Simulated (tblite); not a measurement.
# IPEA1-xTB run of BICl2 (SMILES ClB(Cl)I)

Aim: the energy change on altering one bond length of BICl2 at IPEA1-xTB, from 2 runs. 

The calculation is run with tblite 0.8.0.

14 further runs of the same task are left out: 14 set aside as unsound or not needed.

### 1 The molecule

BICl2 has 4 atoms, charge 0, and is taken as a singlet. SMILES: `ClB(Cl)I`. The shape is that of a GFN2-xTB optimisation.

Bond lengths: B1–Cl2 1.714 Å, B1–Cl3 1.714 Å, B1–I4 2.119 Å. Angles: Cl2–B1–Cl3 120.1°, Cl2–B1–I4 120.0°, Cl3–B1–I4 119.9°.

### 2 Energy and gradient at IPEA1-xTB

Contents of xtb_job.py:

```python
import json
import numpy as np
from ase import Atoms
from ase.units import Bohr
from tblite.ase import TBLite
from ase.units import kJ, mol as mol_
from ase.units import Debye

mol = Atoms(["B", "Cl", "Cl", "I"], positions=Bohr * np.array([
    [0.099305, 0.164482, 0.016875],
    [3.336765, 0.115878, 0.065290],
    [-1.482018, 2.990322, 0.012945],
    [-1.954052, -3.270700, -0.095129],
]))
start = mol.get_positions()

mol.calc = TBLite(
    method="IPEA1-xTB",
    multiplicity=1,
    accuracy=0.1,
    spin_polarization=1.0,
    verbosity=0,
)
print(f"Potential energy: {mol.get_potential_energy() / (kJ / mol_):.6f} kJ/mol")
print(f"Dipole: {np.linalg.norm(mol.get_dipole_moment()) / Debye:.4f} D")
for a, q in zip(mol, mol.get_charges()):
    print(f"{a.symbol}{a.index + 1} {q:+.4f}")
print("Forces (eV/angstrom):")
for a, F in zip(mol, mol.get_forces()):
    print(f"{a.symbol:<2} {F[0]:11.6f} {F[1]:11.6f} {F[2]:11.6f}")
json.dump(dict(energy=mol.get_potential_energy(), forces=mol.get_forces().tolist(), dipole=mol.get_dipole_moment().tolist(), charges=mol.get_charges().tolist(),
               symbols=mol.get_chemical_symbols(), start=start.tolist(), final=mol.positions.tolist()), open("results.json", "w"))
```

Started as:

```bash
$ python xtb_job.py
```

What it wrote:

```text
Potential energy: -37769.706672 kJ/mol
Dipole: 1.4004 D
B1 +0.0925
Cl2 -0.0627
Cl3 -0.0629
I4 +0.0332
Forces (eV/angstrom):
B     0.409275    0.691078   -0.031704
Cl   -1.053168    0.252360    0.001932
Cl    0.724625   -0.800854    0.021354
I    -0.080732   -0.142585    0.008417
```

Run time: 0.37 s. Hardware: 1 thread of Intel Xeon at 2.70GHz, shared host.

### 3 The distorted shape, same level

Contents of xtb_job.py:

```python
import json
import numpy as np
from tblite.interface import Calculator
from tblite.interface import symbols_to_numbers

geometry = """
B      0.378507     0.632352     0.026710
Cl     2.091697     0.606632     0.052330
Cl    -0.458293     2.127722     0.024630
I     -1.034040    -1.730780    -0.050340
"""
lines = [l.split() for l in geometry.strip().splitlines()]
symbols = [l[0] for l in lines]
numbers = np.array(symbols_to_numbers(symbols))
positions = np.array([l[1:4] for l in lines], float) / 0.52917721

tb = Calculator("IPEA1-xTB", numbers, positions, charge=0, uhf=0)
tb.set("accuracy", 0.1)
tb.add("spin-polarization", 1.0)
result = tb.singlepoint()

print(f"E(total): {result.get('energy') * 27.211386:.8f} eV")
eps = np.atleast_2d(result.get("orbital-energies")) * 27.211386
occ = np.atleast_2d(result.get("orbital-occupations"))
filled = occ.sum(axis=0) if eps.shape[0] == 1 else occ[0]
homo = np.nonzero(filled > 0.5)[0].max()
print("  MO   occupation   energy/eV")
for i in range(max(0, homo - 4), min(eps.shape[1], homo + 5)):
    print(f"{i + 1:4d} {filled[i]:10.4f} {eps[0, i]:12.4f}")
mu = result.get("dipole") * 2.541746
print(f"dipole: {np.linalg.norm(mu):.4f} D, components " + " ".join(f"{c:.4f}" for c in mu))
q = result.get("charges")
g = result.get("gradient")
print("atom     charge      dE/dx        dE/dy        dE/dz   (Eh/bohr)")
for i, s in enumerate(symbols):
    print(f"{s:<2}{i + 1:<3} {q[i]:9.4f} {g[i, 0]:12.7f} {g[i, 1]:12.7f} {g[i, 2]:12.7f}")
print(f"gradient norm {np.linalg.norm(g):.6f} Eh/bohr")
out = {k: np.asarray(result.get(k)).tolist() for k in ("energy", "gradient", "charges", "dipole", "orbital-energies", "orbital-occupations")}
out.update(symbols=symbols, positions=(positions * 0.529177210903).tolist())
json.dump(out, open("results.json", "w"))
```

Started as:

```bash
$ python xtb_job.py
```

What it wrote:

```text
------------------------------------------------------------
  cycle        total energy    energy error   density error
------------------------------------------------------------
      1     -14.11825124584  -1.4160825E+01   3.0232449E-01
      2     -14.07601744656   4.2233799E-02   3.0747467E-01
      3     -14.29559864772  -2.1958120E-01   1.2447449E-01
      4     -14.30021825795  -4.6196102E-03   3.4256634E-02
      5     -14.30334826875  -3.1300108E-03   1.2612551E-02
      6     -14.30396207495  -6.1380621E-04   4.3750383E-04
      7     -14.30396169877   3.7618915E-07   5.2629592E-04
      8     -14.30396254715  -8.4838737E-07   3.6155136E-05
      9     -14.30396255136  -4.2052584E-09   1.7607984E-05
     10     -14.30396255244  -1.0870806E-09   4.3151811E-07
------------------------------------------------------------

 total:                                   0.009 sec
E(total): -389.23064634 eV
  MO   occupation   energy/eV
   8     1.0000     -14.2510
   9     1.0000     -13.9913
  10     1.0000     -12.4820
  11     1.0000     -11.0252
  12     1.0000     -10.9663
  13     0.0000      -8.3794
  14     0.0000      -7.9588
  15     0.0000      -5.3018
  16     0.0000      -4.1265
dipole: 0.0298 D, components -0.0113 -0.0216 0.0170
atom     charge      dE/dx        dE/dy        dE/dz   (Eh/bohr)
B 1      0.0923    0.0279254    0.0465995    0.0025665
Cl2     -0.0043    0.0357287    0.0000978    0.0003394
Cl3     -0.0044   -0.0169178    0.0314326   -0.0002335
I 4     -0.0837   -0.0467364   -0.0781299   -0.0026723
gradient norm 0.117493 Eh/bohr
```

It took 0.25 s on 1 thread of Intel Xeon at 2.70GHz, shared host.

### 4 What came out

Level: IPEA1-xTB.

```
                                                         quantity         value
                                        first shape: total energy  -14.38572 Eh
                                       first shape: dipole moment        1.40 D
                            first shape: largest force on an atom    1.083 eV/Å
                                    distorted shape: total energy  -14.30396 Eh
                                   distorted shape: dipole moment        0.03 D
                                     distorted shape: HOMO energy     -10.97 eV
                                     distorted shape: LUMO energy      -8.38 eV
                                   distorted shape: HOMO–LUMO gap       2.59 eV
                        distorted shape: largest force on an atom    4.684 eV/Å
energy change with the B1–I4 bond stretched from 2.119 to 2.754 Å      2.225 eV
```

With the B1–I4 bond stretched from 2.119 to 2.754 Å the energy rises by 2.22 eV (215 kJ/mol). The first shape isn't relaxed at this level, so the change isn't measured from a minimum. The largest force (first shape) is 1.08 eV/Å: the shape isn't a stationary point for this species at this level. Mulliken charges (distorted shape) run from -0.08 on I4 to +0.09 on B1.
